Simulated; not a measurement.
# AgGeCl3: the cost of one run

Program: an electronic-structure code. Level of theory: reference: DFT r2SCAN, plane waves, PAW, scalar-relativistic, no spin polarisation. These are calculated values, not measurements.

### Step 1. The starting structure

It takes space group P2_1/m (No. 11, monoclinic). Conventional cell: a = 5.446 Å, b = 6.517 Å, c = 7.500 Å, α = 90.00°, β = 106.34°, γ = 90.00°. Around Ge (site symmetry m) lie 3 Cl at 2.17 to 2.18 Å. Cl (site symmetry m) has 1 Ge at 2.18 Å as nearest neighbours. Around Cl (site symmetry 1) lie 1 Ge at 2.17 Å. Ag (site symmetry m) has 9 Cl at 3.18 to 3.50 Å as nearest neighbours.

Structure file:

```
Ge Cl Ag
1.0
     7.50020    0.00000    0.00000
     0.00000    6.51714    0.00000
    -1.53211    0.00000    5.22585
Ge Cl Ag
2 6 2
Direct
  0.12050 0.25000 0.07380
  0.87950 0.75000 0.92620
  0.12560 0.25000 0.67610
  0.87440 0.75000 0.32390
  0.32330 0.00620 0.18780
  0.67670 0.50620 0.81220
  0.67670 0.99380 0.81220
  0.32330 0.49380 0.18780
  0.70570 0.25000 0.32570
  0.29430 0.75000 0.67430
```

### Step 2. Reference

Contents of input.yaml:

```yaml
crystal:
  lattice:
    - [7.500204, 0.0, 0.0]
    - [0.0, 6.517141, 0.0]
    - [-1.532105, 0.0, 5.225853]
  atoms:
    - { symbol: Ge, position: [0.1205, 0.25, 0.0738] }
    - { symbol: Ge, position: [0.8795, 0.75, 0.9262] }
    - { symbol: Cl, position: [0.1256, 0.25, 0.6761] }
    - { symbol: Cl, position: [0.8744, 0.75, 0.3239] }
    - { symbol: Cl, position: [0.3233, 0.0062, 0.1878] }
    - { symbol: Cl, position: [0.6767, 0.5062, 0.8122] }
    - { symbol: Cl, position: [0.6767, 0.9938, 0.8122] }
    - { symbol: Cl, position: [0.3233, 0.4938, 0.1878] }
    - { symbol: Ag, position: [0.7057, 0.25, 0.3257] }
    - { symbol: Ag, position: [0.2943, 0.75, 0.6743] }
  symmetry: { tolerance: 0.0003 }
kpoints:
  mp_grid: { grid: [3, 3, 4], shift: [0, 0, 0] }
magnetization:
  spin_polarized: false
scf:
  occupations: { method: fermi_dirac }
hamiltonian:
  pseudopotentials: { kind: paw }
  xc: r2scan
basis:
  ecutwfc: 500
output:
  forces: true
  stress: true
  eigenvalues: true
  write_density: true
  write_potential: true
  elf: true
  volumetric_format: npy
```

Command:

```sh
> dft run input.yaml --threads 1 --pin off --max-ram 2560MiB --backend cpu --events-out ev --progress --plain --runs-dir out
```

What time and memory should one allow on 1 thread of Arm Neoverse V2, shared host?

About 41 s, with a peak of 1.1 GiB.
